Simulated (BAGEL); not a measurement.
**doublet C2H2BF− at 5 levels**

Aim: a comparison of 5 runs (UHF/STO-3G, UHF/3-21G, ROHF/6-31G*, ROHF/6-311+G**, UHF/6-311+G**) of doublet C2H2BF−. 

The results are computed with BAGEL 1.2.2.

## (1) The molecule

C2H2BF− has 6 atoms, charge -1, and is taken as a doublet. SMILES of the parent species: `C#CBF`. Geometry: relaxed at PBE0-D4/def2-TZVP. That shape belongs to the parent species and isn't relaxed for this state.

Bond lengths: C1–C2 1.206 Å, C2–B3 1.520 Å, B3–F4 1.320 Å, C1–H5 1.066 Å, B3–H6 1.195 Å. Angles: C1–C2–B3 177.2°, C2–B3–F4 119.6°, C2–C1–H5 179.5°, C2–B3–H6 122.2°, F4–B3–H6 118.2°.

## (2) A single-point energy at UHF/STO-3G (density fitting with qzvpp-jkfit) (run 1)

input.json reads:

```json
{ "bagel" : [

{
  "title" : "molecule",
  "basis" : "sto-3g",
  "df_basis" : "qzvpp-jkfit",
  "angstrom" : true,
  "geometry" : [
    { "atom" : "C", "xyz" : [      -0.021100,       0.988400,      -1.258500 ] },
    { "atom" : "C", "xyz" : [       0.000900,       0.222400,      -0.327200 ] },
    { "atom" : "B", "xyz" : [       0.026000,      -0.684600,       0.891800 ] },
    { "atom" : "F", "xyz" : [       0.064900,      -1.994400,       0.729000 ] },
    { "atom" : "H", "xyz" : [      -0.040400,       1.658500,      -2.087600 ] },
    { "atom" : "H", "xyz" : [       0.011700,      -0.254300,       2.006400 ] }
  ]
},

{
  "title" : "uhf",
  "charge" : -1,
  "nopen" : 1
},

{
  "title" : "print",
  "file" : "orbitals.molden",
  "orbitals" : true
}

]}
```

Launch:

```console
BAGEL_NUM_THREADS=1 BAGEL input.json > input.out
```

Log:

```text
* using 1 threads per process

  ===============================================================
  ===============================================================

  *** Geometry ***

  { "atom" : "C", "xyz" : [     -0.039873,      1.867805,     -2.378220 ] },
  { "atom" : "C", "xyz" : [      0.001701,      0.420275,     -0.618318 ] },
  { "atom" : "B", "xyz" : [      0.049133,     -1.293707,      1.685258 ] },
  { "atom" : "F", "xyz" : [      0.122643,     -3.768870,      1.377610 ] },
  { "atom" : "H", "xyz" : [     -0.076345,      3.134111,     -3.944992 ] },
  { "atom" : "H", "xyz" : [      0.022110,     -0.480557,      3.791546 ] },

  Number of auxiliary basis functions:      338

  Since a DF basis is specified, we compute 2- and 3-index integrals:
    o Being stored without compression. Storage requirement is 0.001 GB

  Number of basis functions:       22
  Number of electrons      :       28

    * METHOD: MOLECULE                             0.12

  *** Open-shell HF ***

  === Nuclear Repulsion ===
    82.5902523211

      * DIIS with orbital gradients will be used.

  === UHF iteration (sto-3g) ===
      0       -198.08353162          0.03291606           0.02
      1       -198.14684492          0.00823688           0.02
      2       -198.15378255          0.00346989           0.02
      3       -198.15598074          0.00200234           0.02
      4       -198.15738669          0.00116596           0.02
      5       -198.15832128          0.00067662           0.02
      6       -198.15907251          0.00043115           0.02
      7       -198.15963784          0.00027530           0.02
      8       -198.16033968          0.00009640           0.02
      9       -198.16055241          0.00007264           0.01
     10       -198.16074561          0.00004858           0.01
     11       -198.16088858          0.00001858           0.01
     12       -198.16089726          0.00000976           0.01
     13       -198.16090259          0.00000487           0.01
     14       -198.16090412          0.00000204           0.01
     15       -198.16090506          0.00000099           0.01
     16       -198.16090521          0.00000066           0.01
     17       -198.16090526          0.00000028           0.01
     18       -198.16090526          0.00000016           0.01
     19       -198.16090526          0.00000009           0.01
     20       -198.16090526          0.00000003           0.01
     21       -198.16090526          0.00000001           0.01
     22       -198.16090526          0.00000001           0.01
    * SCF iteration converged.

    * S^2 (UHF) is 0.9556

    * Permanent dipole moment:
           (   -0.003674,     0.098438,     0.610183) a.u.

    * METHOD: UHF                                  0.40

    * METHOD: PRINT                                0.00

  ===============================================================
```

Run time: 0.83 s. Hardware: 1 thread of Intel Xeon Platinum 8488C (Sapphire Rapids), shared host.

## (3) The energy at UHF/3-21G (density fitting with qzvpp-jkfit) (run 2)

input.json, as its differences from that of step 2:

```diff
@@ -4,3 +4,3 @@
   "title" : "molecule",
-  "basis" : "sto-3g",
+  "basis" : "3-21g",
   "df_basis" : "qzvpp-jkfit",
@@ -17,13 +17,5 @@
 
-{
-  "title" : "uhf",
-  "charge" : -1,
-  "nopen" : 1
-},
+{ "title" : "uhf", "charge" : -1, "nopen" : 1 },
 
-{
-  "title" : "print",
-  "file" : "orbitals.molden",
-  "orbitals" : true
-}
+{ "title" : "print", "file" : "orbitals.molden", "orbitals" : true }
```

Launch:

```console
BAGEL_NUM_THREADS=1 BAGEL input.json > input.out
```

Log:

```text
* using 1 threads per process

  ===============================================================
  ===============================================================

  *** Geometry ***

  { "atom" : "C", "xyz" : [     -0.039873,      1.867805,     -2.378220 ] },
  { "atom" : "C", "xyz" : [      0.001701,      0.420275,     -0.618318 ] },
  { "atom" : "B", "xyz" : [      0.049133,     -1.293707,      1.685258 ] },
  { "atom" : "F", "xyz" : [      0.122643,     -3.768870,      1.377610 ] },
  { "atom" : "H", "xyz" : [     -0.076345,      3.134111,     -3.944992 ] },
  { "atom" : "H", "xyz" : [      0.022110,     -0.480557,      3.791546 ] },

  Number of auxiliary basis functions:      338

  Since a DF basis is specified, we compute 2- and 3-index integrals:
    o Being stored without compression. Storage requirement is 0.004 GB

  Number of basis functions:       40
  Number of electrons      :       28

    * METHOD: MOLECULE                             0.13

  *** Open-shell HF ***

  === Nuclear Repulsion ===
    82.5902523211

      * DIIS with orbital gradients will be used.

  === UHF iteration (3-21g) ===
      0       -199.74008170          0.05910357           0.04
      1       -199.85111255          0.02695945           0.04
      2       -199.86987687          0.01298785           0.04
      3       -199.87530476          0.00160288           0.04
      4       -199.87637180          0.00096278           0.04
      5       -199.87678116          0.00055772           0.04
      6       -199.87727985          0.00036145           0.04
      7       -199.87741017          0.00024686           0.04
      8       -199.87761401          0.00016428           0.04
      9       -199.87780055          0.00007123           0.04
     10       -199.87788915          0.00003931           0.04
     11       -199.87792907          0.00002573           0.04
     12       -199.87795747          0.00001474           0.04
     13       -199.87797277          0.00000652           0.04
     14       -199.87797481          0.00000225           0.04
     15       -199.87797515          0.00000116           0.04
     16       -199.87797532          0.00000072           0.04
     17       -199.87797541          0.00000050           0.04
     18       -199.87797546          0.00000032           0.04
     19       -199.87797547          0.00000018           0.04
     20       -199.87797546          0.00000010           0.04
     21       -199.87797546          0.00000006           0.04
     22       -199.87797547          0.00000003           0.04
     23       -199.87797547          0.00000002           0.04
     24       -199.87797547          0.00000001           0.03
    * SCF iteration converged.

    * S^2 (UHF) is 0.8583

    * Permanent dipole moment:
           (    0.001477,    -0.068285,     0.580038) a.u.

    * METHOD: UHF                                  1.10

    * METHOD: PRINT                                0.00

  ===============================================================
```

It took 1.5 s on 1 thread of Intel Xeon Platinum 8488C (Sapphire Rapids), shared host.

## (4) The energy at ROHF/6-31G(d) (density fitting with qzvpp-jkfit, spherical functions) (run 3)

calc.json reads:

```json
{ "bagel" : [

{
  "title" : "molecule",
  "basis" : "6-31gs.json",
  "df_basis" : "qzvpp-jkfit",
  "angstrom" : "true",
  "geometry" : [
    { "atom" : "C", "xyz" : [   -0.021100,    0.988400,   -1.258500 ] },
    { "atom" : "C", "xyz" : [    0.000900,    0.222400,   -0.327200 ] },
    { "atom" : "B", "xyz" : [    0.026000,   -0.684600,    0.891800 ] },
    { "atom" : "F", "xyz" : [    0.064900,   -1.994400,    0.729000 ] },
    { "atom" : "H", "xyz" : [   -0.040400,    1.658500,   -2.087600 ] },
    { "atom" : "H", "xyz" : [    0.011700,   -0.254300,    2.006400 ] }
  ]
},
{
  "title" : "rohf",
  "charge" : -1,
  "nopen" : 1
},
{
  "title" : "print",
  "file" : "orbitals.molden",
  "orbitals" : "true"
}

]}
```

The basis set 6-31G* is read from a file made from the Basis Set Exchange's data (not shown).

Launch:

```console
BAGEL_NUM_THREADS=1 BAGEL calc.json > calc.out
```

Log:

```text
* using 1 threads per process

  ===============================================================
  ===============================================================

  *** Geometry ***

  { "atom" : "C", "xyz" : [     -0.039873,      1.867805,     -2.378220 ] },
  { "atom" : "C", "xyz" : [      0.001701,      0.420275,     -0.618318 ] },
  { "atom" : "B", "xyz" : [      0.049133,     -1.293707,      1.685258 ] },
  { "atom" : "F", "xyz" : [      0.122643,     -3.768870,      1.377610 ] },
  { "atom" : "H", "xyz" : [     -0.076345,      3.134111,     -3.944992 ] },
  { "atom" : "H", "xyz" : [      0.022110,     -0.480557,      3.791546 ] },

  Number of auxiliary basis functions:      338

  Since a DF basis is specified, we compute 2- and 3-index integrals:
    o Being stored without compression. Storage requirement is 0.010 GB

  Number of basis functions:       60
  Number of electrons      :       28

    * METHOD: MOLECULE                             0.14

  *** Open-shell HF ***

  === Nuclear Repulsion ===
    82.5902523211

      * DIIS with orbital gradients will be used.

  === ROHF iteration (6-31gs.json) ===
      0       -200.77362659          0.04761041           0.06
      1       -200.91327052          0.02473799           0.06
      2       -200.94040270          0.01272545           0.07
      3       -200.95095435          0.00156717           0.07
      4       -200.95150420          0.00097503           0.06
      5       -200.95176097          0.00051757           0.06
      6       -200.95193174          0.00033184           0.06
      7       -200.95201086          0.00016727           0.06
      8       -200.95203005          0.00003235           0.06
      9       -200.95205956          0.00001389           0.06
     10       -200.95205811          0.00000787           0.06
     11       -200.95205815          0.00000286           0.06
     12       -200.95205845          0.00000151           0.06
     13       -200.95205840          0.00000090           0.06
     14       -200.95205844          0.00000024           0.06
     15       -200.95205841          0.00000007           0.06
     16       -200.95205841          0.00000003           0.06
     17       -200.95205841          0.00000002           0.06
     18       -200.95205841          0.00000001           0.06
    * SCF iteration converged.

    * S^2 (ROHF) is 0.7500

    * Permanent dipole moment:
           (   -0.003466,     0.102568,     0.462478) a.u.

    * METHOD: ROHF                                 1.28

    * METHOD: PRINT                                0.01

  ===============================================================
```

Wall time 1.7 s (1 thread of Intel Xeon Platinum 8488C (Sapphire Rapids), shared host).

Run 4 isn't shown in full; the table further down has it.

## (5) A single-point energy at UHF/6-311+G(d,p) (density fitting with qzvpp-jkfit) (run 5)

hf.json reads:

```json
{ "bagel": [

{
  "title": "molecule",
  "basis": "6-311+gss.json",
  "df_basis": "qzvpp-jkfit",
  "angstrom": true,
  "geometry": [
    { "atom": "C", "xyz": [      -0.021100,       0.988400,      -1.258500 ] },
    { "atom": "C", "xyz": [       0.000900,       0.222400,      -0.327200 ] },
    { "atom": "B", "xyz": [       0.026000,      -0.684600,       0.891800 ] },
    { "atom": "F", "xyz": [       0.064900,      -1.994400,       0.729000 ] },
    { "atom": "H", "xyz": [      -0.040400,       1.658500,      -2.087600 ] },
    { "atom": "H", "xyz": [       0.011700,      -0.254300,       2.006400 ] }
  ]
},

{ "title": "uhf", "charge": -1, "nopen": 1 },

{ "title": "print", "file": "orbitals.molden", "orbitals": true }

]}
```

The basis set 6-311+G** is read from a file made from the Basis Set Exchange's data (not shown).

Launch:

```console
BAGEL_NUM_THREADS=1 BAGEL hf.json > hf.out
```

Log:

```text
* using 1 threads per process

  ===============================================================
  ===============================================================

  *** Geometry ***

  { "atom" : "C", "xyz" : [     -0.039873,      1.867805,     -2.378220 ] },
  { "atom" : "C", "xyz" : [      0.001701,      0.420275,     -0.618318 ] },
  { "atom" : "B", "xyz" : [      0.049133,     -1.293707,      1.685258 ] },
  { "atom" : "F", "xyz" : [      0.122643,     -3.768870,      1.377610 ] },
  { "atom" : "H", "xyz" : [     -0.076345,      3.134111,     -3.944992 ] },
  { "atom" : "H", "xyz" : [      0.022110,     -0.480557,      3.791546 ] },

  Number of auxiliary basis functions:      338

  Since a DF basis is specified, we compute 2- and 3-index integrals:
    o Being stored without compression. Storage requirement is 0.027 GB

  Number of basis functions:      100
  Number of electrons      :       28

    * METHOD: MOLECULE                             0.22

  *** Open-shell HF ***

  === Nuclear Repulsion ===
    82.5902523211

      * DIIS with orbital gradients will be used.

  === UHF iteration (6-311+gss.json) ===
      0       -200.65882606          0.06498872           0.13
      1       -200.91197060          0.04261215           0.14
      2       -200.99862030          0.02314650           0.14
      3       -201.03790399          0.00194180           0.11
      4       -201.03960354          0.00119470           0.10
      5       -201.04040386          0.00058112           0.10
      6       -201.04106388          0.00027519           0.10
      7       -201.04125321          0.00020167           0.10
      8       -201.04138987          0.00009500           0.09
      9       -201.04145059          0.00007281           0.10
[... 18 lines of this table left out ...]
     28       -201.04163376          0.00000002           0.12
     29       -201.04163376          0.00000001           0.14
     30       -201.04163376          0.00000001           0.15
     31       -201.04163376          0.00000001           0.14
    * SCF iteration converged.

    * S^2 (UHF) is 0.8239

    * Permanent dipole moment:
           (   -0.000406,     0.013124,     0.638952) a.u.

    * METHOD: UHF                                  4.21

    * METHOD: PRINT                                0.03

  ===============================================================
```

Run time: 4.8 s. Hardware: 1 thread of Intel Xeon Platinum 8488C (Sapphire Rapids), shared host; peak memory 0.095 GiB.

## (6) Overview of the runs

| run | level | energy (Eh) | ⟨S²⟩ | wall time |
| --- | --- | --- | --- | --- |
| 1 | UHF/STO-3G (density fitting with qzvpp-jkfit) | -198.160905 | 0.956 | 0.83 s |
| 2 | UHF/3-21G (density fitting with qzvpp-jkfit) | -199.877975 | 0.858 | 1.5 s |
| 3 | ROHF/6-31G* (density fitting with qzvpp-jkfit, spherical functions) | -200.952058 | 0.750 | 1.7 s |
| 4 | ROHF/6-311+G** (density fitting with qzvpp-jkfit) | -201.035655 | 0.750 | 4.2 s |
| 5 | UHF/6-311+G** (density fitting with qzvpp-jkfit) | -201.041634 | 0.824 | 4.8 s |

## (7) Summary of results

| quantity | value |
| --- | --- |
| run 5: total energy | -201.04163 Eh |
| run 5: ⟨S²⟩ | 0.824 |

What this shows: Spin contamination: run 1 ⟨S²⟩ = 0.96, run 2 ⟨S²⟩ = 0.86. All runs together took 13 s, the longest 4.8 s.
